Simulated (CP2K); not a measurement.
# PM6 run of GeH3O (SMILES [O][GeH3])

Aim: the vertical doublet–quartet gap of GeH3O at PM6, from 2 runs. 

The calculation is run with CP2K 2026.2.

11 further runs of the same task are left out: 8 that didn't finish, 3 set aside as unsound or not needed.

## Step 1: The structure to begin with

GeH3O: 5 atoms, total charge 0, spin state doublet. SMILES: `[O][GeH3]`. The shape is that of a PBE0-D4/def2-TZVP optimisation.

Bond lengths: O1–Ge2 1.795 Å, Ge2–H3 1.536 Å, Ge2–H4 1.536 Å, Ge2–H5 1.537 Å. Angles: O1–Ge2–H3 109.7°, O1–Ge2–H4 109.7°, O1–Ge2–H5 102.4°, H3–Ge2–H4 111.5°, H3–Ge2–H5 111.6°, H4–Ge2–H5 111.6°.

## Step 2: The energy at PM6

run.inp reads:

```
&GLOBAL
    PROJECT_NAME run
    RUN_TYPE ENERGY
    PRINT_LEVEL MEDIUM
&END

&FORCE_EVAL
    METHOD QUICKSTEP
    &DFT
        CHARGE 0
        MULTIPLICITY 2
        UKS T
        &QS
            METHOD PM6
            EPS_DEFAULT 1.0E-10
            &SE
                &COULOMB
                    CUTOFF [angstrom] 50
                    RC_RANGE [angstrom] 0
                &END
                &EXCHANGE
                    CUTOFF [angstrom] 50
                    RC_RANGE [angstrom] 0
                &END
            &END
        &END
        &POISSON
            PERIODIC NONE
            POISSON_SOLVER ANALYTIC
        &END
        &SCF
            SCF_GUESS ATOMIC
            EPS_SCF 1.0E-07
            MAX_SCF 40
            &OT ON
                MINIMIZER CG
                PRECONDITIONER FULL_SINGLE_INVERSE
            &END
            &OUTER_SCF
                EPS_SCF 1.0E-07
                MAX_SCF 10
            &END
        &END
        &PRINT
            &MOMENTS
                PERIODIC F
                REFERENCE COM
                MAX_MOMENT 1
            &END
            &MO_CUBES
                NLUMO 3
                NHOMO -1
                WRITE_CUBE F
            &END
            &HIRSHFELD OFF
            &END
        &END
    &END
    &SUBSYS
        &CELL
            ABC [angstrom] 18.5 18.5 18.4
            PERIODIC NONE
        &END
        &COORD
            UNIT bohr
            O     -2.7285756     0.7910394     1.4688841
            Ge     0.1366272    -0.1063916    -0.1075254
            H     -0.3065136    -0.1723430    -2.9757517
            H      1.0355699    -2.6798206     0.8910059
            H      1.9571893     2.0284320     0.6451525
        &END
        &TOPOLOGY
            &CENTER_COORDINATES
            &END
        &END
    &END
&END
```

Started as:

```console
$ OMP_NUM_THREADS=1 cp2k.psmp -i run.inp -o run.out
```

The program printed:

```text
CP2K| version string:                                       CP2K version 2026.2
[...]
 GLOBAL| Method name                                                        CP2K
[...]
 GLOBAL| Run type                                                         ENERGY
[...]
                             - Atoms:                                          5
[...]
                             - Spherical basis functions:                     11
[...]
 Number of electrons:                                                          7
[...]
     1 OT CG       0.80E-01    0.0     0.25395024       -13.3262072910 -1.33E+01
[...]
    18 OT CG       0.73E+00    0.0     0.00000008       -15.0469656335 -1.91E-12
  *** SCF run converged in    18 steps ***
  Core-core repulsion energy [eV]:                            344.77269980410739
  Core Hamiltonian energy [eV]:                              -660.24752425915290
  Two-electron integral energy [eV]:                         -187.94786654773935
  Electronic energy [eV]:                                    -754.22145753302266
  Total energy [eV]:                                         -409.44875772891521
  Atomic reference energy [eV]:                               410.78256964191098
  Heat of formation [kcal/mol]:                                30.75843585538041
[...]
 SE_DIPOLE| Moment [Debye]         -2.67616700       0.60619525       1.32184989
 SE_DIPOLE| Derivative [a.u.]       0.00000000       0.00000000       0.00000000
 *** WARNING in qs_scf_post_se.F:140 :: Printing of MO cube files not ***
 *** implemented for Semi-Empirical method.                           ***
 ENERGY| Total FORCE_EVAL ( QS ) energy [hartree]            -15.046965633475596
[...]
```

Run time: 2.6 s. Hardware: 1 thread of Intel Xeon at 2.70GHz, shared host; peak memory 0.19 GiB.

## Step 3: The quartet, same level

job.inp reads:

```
&GLOBAL
 PROJECT job
 RUN_TYPE ENERGY
 PRINT_LEVEL MEDIUM
&END GLOBAL
&FORCE_EVAL
 METHOD QS
 &DFT
  CHARGE 0
  MULTIPLICITY 4
  UKS T
  ! Quickstep
  &QS
   METHOD PM6
   EPS_DEFAULT 1.0E-10
   &SE
    &COULOMB
     CUTOFF [angstrom] 50
     RC_RANGE [angstrom] 0
    &END COULOMB
    &EXCHANGE
     CUTOFF [angstrom] 50
     RC_RANGE [angstrom] 0
    &END EXCHANGE
   &END SE
  &END QS
  ! no periodic images
  &POISSON
   PERIODIC NONE
   POISSON_SOLVER ANALYTIC
  &END POISSON
  &SCF
   SCF_GUESS ATOMIC
   EPS_SCF 1.0E-07
   MAX_SCF 150
   &DIAGONALIZATION
    ALGORITHM STANDARD
   &END DIAGONALIZATION
   &MIXING
    METHOD DIRECT_P_MIXING
    ALPHA 0.4
   &END MIXING
  &END SCF
  ! extra output
  &PRINT
   &MOMENTS
    PERIODIC F
    REFERENCE COM
    MAX_MOMENT 1
   &END MOMENTS
   &MO ON
    ENERGIES T
    OCCUPATION_NUMBERS T
    NDIGITS 6
    &EACH
     QS_SCF 0
    &END EACH
    ADD_LAST NUMERIC
   &END MO
   &HIRSHFELD OFF
   &END HIRSHFELD
  &END PRINT
 &END DFT
 &SUBSYS
  &CELL
   ABC [angstrom] 18.5 18.5 18.4
   PERIODIC NONE
  &END CELL
  &COORD
   UNIT bohr
   O     -2.7285756     0.7910394     1.4688841
   Ge     0.1366272    -0.1063916    -0.1075254
   H     -0.3065136    -0.1723430    -2.9757517
   H      1.0355699    -2.6798206     0.8910059
   H      1.9571893     2.0284320     0.6451525
  &END COORD
  &TOPOLOGY
   &CENTER_COORDINATES
   &END CENTER_COORDINATES
  &END TOPOLOGY
 &END SUBSYS
&END FORCE_EVAL
```

Started as:

```console
$ OMP_NUM_THREADS=1 cp2k.psmp -i job.inp -o job.out
```

The program printed:

```text
CP2K| version string:                                       CP2K version 2026.2
[...]
 GLOBAL| Method name                                                        CP2K
[...]
 GLOBAL| Run type                                                         ENERGY
[...]
                             - Atoms:                                          5
[...]
                             - Spherical basis functions:                     11
[...]
 Number of electrons:                                                          8
[...]
     1 P_Mix/Diag. 0.40E+00    0.0     0.43095971       -12.7226077469 -1.27E+01
[...]
    25 DIIS/Diag.  0.42E-07    0.0     0.00000005       -14.9774895389 -2.40E-13
  *** SCF run converged in    25 steps ***
  Core-core repulsion energy [eV]:                            344.77269980410739
  Core Hamiltonian energy [eV]:                              -631.20854186423617
  Two-electron integral energy [eV]:                         -242.24474998046040
  Electronic energy [eV]:                                    -752.33091685446630
  Total energy [eV]:                                         -407.55821705035896
  Atomic reference energy [eV]:                               410.78256964191098
  Heat of formation [kcal/mol]:                                74.35534305555282
[...]
 SE_DIPOLE| Moment [Debye]          0.65877265      -0.35377963      -0.45822114
 SE_DIPOLE| Derivative [a.u.]       0.00000000       0.00000000       0.00000000
 ENERGY| Total FORCE_EVAL ( QS ) energy [hartree]            -14.977489538892454
[...]
```

Wall time 1.3 s (1 thread of Intel Xeon at 2.70GHz, shared host); peak memory 0.18 GiB.

## Step 4: Results

At PM6:

```
                                        quantity          value
                           doublet: total energy   -15.04697 Eh
                          doublet: dipole moment         3.05 D
                      doublet: heat of formation  30.8 kcal/mol
                           quartet: total energy   -14.97749 Eh
                          quartet: dipole moment         0.88 D
     quartet: HOMO energy (highest over α and β)       -7.53 eV
                      quartet: heat of formation  74.4 kcal/mol
vertical energy of the quartet above the doublet       1.891 eV
```

**Reading.** At this shape the quartet lies 1.89 eV (44 kcal/mol) above the doublet.
